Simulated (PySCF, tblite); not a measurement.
# C₃H₆Br₂OSi: geometry, infrared bands and NMR shifts

Aim: predict the infrared bands and NMR shifts of C₃H₆Br₂OSi (`Br[Si]1(Br)CCCO1`).

Computed with tblite 0.8.0 and PySCF 2.14.0, with density-fitted response routines of our own, on a single molecule in the gas phase. Atoms are numbered from 0 throughout.

## (1) The starting structure

13 atoms, charge 0, multiplicity 1; geometry from: force field or distance geometry start.

Bonds of the start (Å): Br0–Si1 2.26, Si1–Br2 2.21, Si1–C3 1.86, C3–C4 1.54, C4–C5 1.49, C5–O6 1.38, O6–Si1 1.72, C3–H7 1.08, C3–H8 1.10, C4–H9 1.10, C4–H10 1.11, C5–H11 1.10, C5–H12 1.12.

## (2) Geometry optimisation with GFN2-xTB

Job settings and geometry (Å):

```
{"job": {"kind": "relax", "xc": "GFN2-xTB", "basis": "xTB"}, "charge": 0, "multiplicity": 1}
Br     1.877200    -0.112800     2.409000
Si     1.426600     0.031800     0.201200
Br     3.234100     0.238000    -1.049200
C      0.020300     1.188100    -0.176300
C     -1.068600     0.168200     0.197500
C     -0.710000    -1.127300    -0.455400
O      0.614600    -1.434800    -0.200600
H     -0.030700     1.502000    -1.211100
H     -0.045700     1.995200     0.561800
H     -2.064100     0.548700    -0.081700
H     -0.971400     0.029300     1.295200
H     -0.965800    -1.086400    -1.520000
H     -1.320900    -1.939500     0.011900
```

Launch:

```sh
> OMP_NUM_THREADS=1 python probes_run.py task.json out
```

One launch serves the whole session: the jobs run in the order shown.

Log:

```text
step      E/eV     max force
  0    -641.25575    2.529
  1    -641.44942    1.089
  2    -641.51118    0.734
  3    -641.53844    0.585
  4    -641.57914    0.405
  5    -641.58896    0.323
  6    -641.60899    0.271
  7    -641.61468    0.172
  8    -641.62045    0.170
  9    -641.62442    0.158
 10    -641.63029    0.231
 11    -641.63580    0.208
 12    -641.64018    0.174
 13    -641.64264    0.135
 14    -641.64438    0.102
 15    -641.64622    0.123
 16    -641.64802    0.115
 17    -641.64943    0.097
 18    -641.65058    0.082
 19    -641.65186    0.115
 20    -641.65355    0.156
 21    -641.65561    0.145
 22    -641.65753    0.100
 23    -641.65905    0.100
 24    -641.66061    0.115
 25    -641.66261    0.159
 26    -641.66471    0.142
 27    -641.66629    0.104
 28    -641.66736    0.083
 29    -641.66838    0.096
 30    -641.66969    0.121
 31    -641.67136    0.118
 32    -641.67305    0.122
 33    -641.67440    0.078
 34    -641.67533    0.075
 35    -641.67598    0.062
 36    -641.67646    0.049
 37    -641.67677    0.041
 38    -641.67697    0.031
 39    -641.67711    0.030
 40    -641.67720    0.022
 41    -641.67728    0.025
 42    -641.67736    0.031
 43    -641.67743    0.027
 44    -641.67749    0.019
 45    -641.67756    0.020
 46    -641.67763    0.021
 47    -641.67770    0.022
 48    -641.67777    0.022
 49    -641.67785    0.025
 50    -641.67793    0.023
 51    -641.67801    0.023
 52    -641.67808    0.016
 53    -641.67812    0.019
 54    -641.67814    0.017
 55    -641.67817    0.020
 56    -641.67819    0.017
 57    -641.67821    0.013
 58    -641.67822    0.012
 59    -641.67823    0.010
 60    -641.67825    0.012
 61    -641.67826    0.009
```

Relaxation path: (not every step is listed)

```csv
step,energy from step 0 (eV),largest force (eV/Å)
0,0.0000,2.5292
1,-0.1937,1.0889
2,-0.2554,0.7343
3,-0.2827,0.5852
4,-0.3234,0.4051
5,-0.3332,0.3230
6,-0.3532,0.2713
7,-0.3589,0.1722
8,-0.3647,0.1704
12,-0.3844,0.1740
16,-0.3923,0.1153
20,-0.3978,0.1564
24,-0.4049,0.1146
28,-0.4116,0.0828
32,-0.4173,0.1220
36,-0.4207,0.0489
40,-0.4214,0.0220
44,-0.4217,0.0190
48,-0.4220,0.0220
52,-0.4223,0.0162
56,-0.4224,0.0169
57,-0.4225,0.0132
58,-0.4225,0.0123
59,-0.4225,0.0103
60,-0.4225,0.0118
61,-0.4225,0.0093
```

Distances of close pairs at the start and the end, largest changes first:

```csv
bond,before (Å),after (Å),change (Å)
Si1–O6,1.724,1.618,-0.106
Br0–Si1,2.258,2.204,-0.054
Si1–C3,1.859,1.893,+0.034
C4–C5,1.494,1.528,+0.034
C5–H12,1.119,1.091,-0.027
C5–O6,1.383,1.409,+0.026
C4–H10,1.111,1.092,-0.018
C4–H9,1.102,1.089,-0.012
```

The end geometry stands in the next job.

## (3) Harmonic vibrations with GFN2-xTB

Job settings and geometry (Å):

```
{"job": {"kind": "ir", "xc": "GFN2-xTB", "basis": "xTB"}, "charge": 0, "multiplicity": 1}
Br     2.310172    -0.090381     2.273926
Si     1.448977    -0.023025     0.246456
Br     3.105056     0.159410    -1.200168
C      0.005289     1.172764    -0.019395
C     -1.169542     0.207812     0.138265
C     -0.722261    -1.149689    -0.403021
O      0.614116    -1.382803    -0.021076
H      0.029974     1.591403    -1.026550
H     -0.059404     2.002813     0.679861
H     -2.063728     0.551624    -0.380448
H     -1.407070     0.098579     1.198878
H     -0.771074    -1.168881    -1.496511
H     -1.324894    -1.969138    -0.007944
```

Log:

```text
mode    cm-1     km/mol
  1      58.5      0.19
  2      93.5     10.56
  3     108.6      0.40
  4     160.8     27.60
  5     197.2     40.34
  6     219.0      0.48
  7     264.9      0.90
  8     478.3     41.04
  9     508.8     96.39
 10     563.2      9.56
 11     739.8    105.27
 12     802.2     74.65
 13     844.5    131.69
 14     886.8     15.85
 15     944.4     22.07
 16     991.8     19.95
 17    1053.9     59.95
 18    1102.2    130.58
 19    1147.3      7.89
 20    1166.0     13.24
 21    1218.2      1.78
 22    1261.3      3.19
 23    1314.7      2.98
 24    1329.2      3.67
 25    1469.3      7.81
 26    1486.3      4.98
 27    1494.3      3.57
 28    2939.4     27.88
 29    2972.3      5.55
 30    2982.0     56.80
 31    2991.1     34.17
 32    3006.8     32.66
 33    3021.2     10.97
```

Which atoms move in the most intense modes:

| cm⁻¹ | km/mol | atoms |
| --- | --- | --- |
| 478 | 41.0 | Si1 60 %, Br0 12 % |
| 509 | 96.4 | Si1 59 %, O6 13 %, C3 11 % |
| 740 | 105.3 | C3 28 %, Si1 28 %, H7 20 % |
| 802 | 74.7 | C3 36 %, H8 35 %, Si1 11 % |
| 844 | 131.7 | O6 44 %, Si1 33 %, C5 13 % |
| 1054 | 60.0 | H9 24 %, O6 18 %, H8 16 %, C5 13 % |
| 1102 | 130.6 | C5 35 %, O6 22 %, C4 19 %, C3 10 % |
| 2982 | 56.8 | H10 47 %, H7 37 % |

## (4) Shielding tensors: PBE0/pcSseg-1

The job, as its differences from that of step 3:

```diff
@@ -1,2 +1,2 @@
-{"job": {"kind": "ir", "xc": "GFN2-xTB", "basis": "xTB"}, "charge": 0, "multiplicity": 1}
+{"job": {"kind": "nmr", "xc": "PBE0", "basis": "pcSseg-1"}, "charge": 0, "multiplicity": 1}
 Br     2.310172    -0.090381     2.273926
```

Level: GIAO PBE0/pcSseg-1 NMR shielding, non-relativistic, gas phase.

Log:

```text
coarse grid: 56632 points
cycle   1  E = -5629.4735445728  dE = -1.373e+00  |g| = 1.180e+00  |ddm| = 3.591e+00
cycle   2  E = -5629.3510005073  dE =  1.225e-01  |g| = 1.181e+00  |ddm| = 1.502e+00
cycle   3  E = -5629.5600118201  dE = -2.090e-01  |g| = 3.872e-01  |ddm| = 1.232e+00
cycle   4  E = -5629.5848654828  dE = -2.485e-02  |g| = 6.647e-02  |ddm| = 2.926e-01
cycle   5  E = -5629.5855859983  dE = -7.205e-04  |g| = 2.394e-02  |ddm| = 7.855e-02
cycle   6  E = -5629.5857302415  dE = -1.442e-04  |g| = 3.956e-03  |ddm| = 2.525e-02
cycle   7  E = -5629.5857324521  dE = -2.211e-06  |g| = 8.634e-04  |ddm| = 4.140e-03
final grid: 115144 points
cycle   8  E = -5629.5857172002  dE = -6.485e-08  |g| = 9.808e-04  |ddm| = 2.251e-03
cycle   9  E = -5629.5857171573  dE =  4.289e-08  |g| = 1.121e-03  |ddm| = 1.892e-03
cycle  10  E = -5629.5857173257  dE = -1.684e-07  |g| = 1.195e-04  |ddm| = 9.876e-04
cycle  11  E = -5629.5857173286  dE = -2.939e-09  |g| = 1.838e-05  |ddm| = 1.104e-04
cycle  12  E = -5629.5857173287  dE = -7.185e-11  |g| = 6.486e-06  |ddm| = 2.111e-05
converged SCF energy = -5629.5857173287

GIAO shielding tensors (ppm)
atom      isotropic    diamagn.    paramagn.     s11        s22        s33       span
  0 Br    2386.538    3124.708    -738.170   2086.083   2253.904   2819.628    733.544
  1 Si     305.423     875.950    -570.526    278.442    311.999    325.830     47.388
  2 Br    2398.731    3124.421    -725.690   2068.834   2279.475   2847.885    779.050
  3 C      163.834     254.374     -90.540    152.980    160.769    177.753     24.773
  4 C      158.012     251.031     -93.019    136.785    163.455    173.796     37.011
  5 C      117.413     244.302    -126.889     81.499    108.812    161.927     80.428
  6 O      236.529     395.042    -158.513    158.906    259.950    290.732    131.826
  7 H       30.517      30.956      -0.438     25.255     29.448     36.849     11.594
  8 H       30.313      30.217       0.097     26.577     28.045     36.318      9.740
  9 H       29.754      30.359      -0.605     24.808     26.670     37.785     12.977
 10 H       29.676      31.203      -1.526     25.698     27.082     36.249     10.551
 11 H       27.744      29.706      -1.962     22.381     26.020     34.830     12.448
 12 H       27.313      28.501      -1.188     22.251     25.782     33.906     11.655
```

It took 56 s on 1 thread of Arm Neoverse V1, shared host; peak memory 1 GiB.

Shifts follow as δ = σ(reference) − σ, with reference shieldings (ppm) from runs at the same level and on the same kind of geometry: ¹H TMS 31.72, ¹³C TMS 186.9, ²⁹Si TMS 349.2, ¹⁷O H2O 336.1, ⁷⁹Br HBr 2622. The references are single molecules in the gas phase, so shifts against H2O, NH3, PH3, H3PO4 or CFCl3 are not on the usual liquid scales and can be off by tens of ppm. Atoms listed in one row are averaged.

| atoms | environment | σ (ppm) | δ (ppm) | δ scaled to CDCl3 |
| --- | --- | --- | --- | --- |
| C5 | sp3 CH2 bonded to O | 117.4 | 69.5 | 65.9 |
| C4 | sp3 CH2 in a ring | 158.0 | 28.9 | 26.3 |
| C3 | sp3 CH2 bonded to Si | 163.8 | 23.1 | 20.6 |
| H11, H12 | hydrogen on an sp3 CH2 bonded to O | 27.53 | 4.19 | 4.05 |
| H9, H10 | hydrogen on an sp3 CH2 in a ring | 29.72 | 2.00 | 1.99 |
| H7, H8 | hydrogen on an sp3 CH2 bonded to Si | 30.42 | 1.30 | 1.33 |
| Br0, Br2 | bromine bonded to Si | 2393 | 229 | – |
| Si1 | silicon bonded to C, 2 Br, O, in a 5-membered ring | 305.4 | 43.7 | – |
| O6 | oxygen bonded to C, Si, in a 5-membered ring | 236.5 | 99.5 | – |

The scaled column applies a straight-line fit of computed shieldings to shifts measured in CDCl3, with any fitted terms for Cl, Br or S neighbours (root-mean-square error 0.16 ppm for H, 1.9 ppm for C).

Charges from the same density, by scheme (e):

```csv
atoms,Mulliken,IAO,Hirshfeld,ESP fit
"Br0, Br2",-0.34,-0.23,-0.10,-0.06
Si1,1.19,1.10,0.38,0.08
C3,-0.55,-0.57,-0.16,-0.12
C4,-0.29,-0.27,-0.07,-0.01
C5,0.08,-0.05,0.01,0.08
O6,-0.59,-0.64,-0.23,-0.28
```

Mayer bond orders: Br0–Si1 0.97, Si1–Br2 0.96, Si1–C3 0.91, C3–C4 1.02, C4–C5 1.04, C5–O6 0.87, O6–Si1 1.05.

Ring of atoms Si1, C3, C4, C5, O6: NICS(0) -5.7, NICS(1) -3.2, NICS(1)zz -2.5 ppm (means of both faces).

Orbitals, density, ELF and potential are computed afterwards from the orbital file.

Frontier orbitals at PBE0/pcSseg-1, with the share of their density that lies nearest to each atom:

```csv
orbital,energy (eV),lies on
HOMO,-8.20,"Br0, Br2 about 32 % each; O6 23 %"
LUMO,-0.13,"Si1 38 %; Br0, Br2 about 23 % each"
```

ELF in a plane through or near 7 of the atoms.

Ten even steps from ' ' (0.00) to '@' (0.99):
```
                                                        
                                                        
                                                        
                      ==**++::                          
                    ==@@@@@@##..                        
                    ++@@@@@@%%::    ....                
                    --%%@@@@##--..::##%%**::            
                  --**##==--**%%**%%@@@@@@##            
                ..==%%@@%%==%%##::++@@@@@@%%            
            ..::::  ..++%%****++..--%%%%**--            
        ....::==--++##::......%%@@%%--                  
      ..::::--====  ==::**++==--------..                
      ..--------==::::##%%**%%::++::**==..              
      ..::--::::..  ::##%%####--==##%%##--              
        ..::::..    ::**%%%%++....++**++..              
                      --++==::      ..                  
                        ..                              
                                                        
                                                        
                                                        
```
The map spans 10.9 Å across and 9.3 Å up, centred on the molecule. Atoms in the plane (x, y in Å): Si1 (-1.4, -0.3), C3 (-0.2, 1.1), C4 (1.1, 0.5), C5 (1.0, -1.0), O6 (-0.3, -1.5), H8 (-0.4, 2.1), H9 (1.9, 0.9).

On the surface of density 0.002 e/bohr³ the electrostatic potential runs from -1.20 V near O6 to 1.04 V near Si1.

## (5) What came out

| quantity | value |
| --- | --- |
| strongest single infrared mode (GFN2-xTB) | 844 cm⁻¹, 132 km/mol |
| zero-point energy (GFN2-xTB) | 56.9 kcal/mol |
| ¹³C shifts against TMS (PBE0/pcSseg-1) | 69.5, 28.9, 23.1 ppm |
| ¹H shifts against TMS (PBE0/pcSseg-1, means over atoms taken as alike) | 4.19, 2.00, 1.30 ppm |
| ⁷⁹Br shifts against HBr (PBE0/pcSseg-1, means over atoms taken as alike) | 229 ppm |
| ²⁹Si shifts against TMS (PBE0/pcSseg-1) | 43.7 ppm |
| ¹⁷O shifts against H2O (PBE0/pcSseg-1) | 99.5 ppm |
| surface potential, least and greatest | -1.20 V and 1.04 V |

Relaxing lowered the energy by 0.423 eV in 61 steps; the close pair that moved most is Si1–O6, from 1.724 to 1.618 Å. All 33 modes are real, so the xTB geometry is a minimum. The strongest single mode, at 844 cm⁻¹, moves mainly O6 and Si1. GFN2-xTB is a fitted tight-binding method: band positions and strengths are rough. Its intensities can rank the bands wrongly. C5 (sp3 CH2 bonded to O) lies farthest downfield among carbon, at 69.5 ppm; pulled downfield by the heteroatom. The most deshielded hydrogen is H11, H12 (mean) (hydrogen on an sp3 CH2 bonded to O), at 4.19 ppm: its carbon carries O, which withdraws density. At PBE0/pcSseg-1: The widest tensor belongs to Br0, Br2: span 756 ppm, with a paramagnetic part of -732 ppm. Spin-orbit coupling is left out, which matters for shieldings and couplings at and beside the heavy atoms.
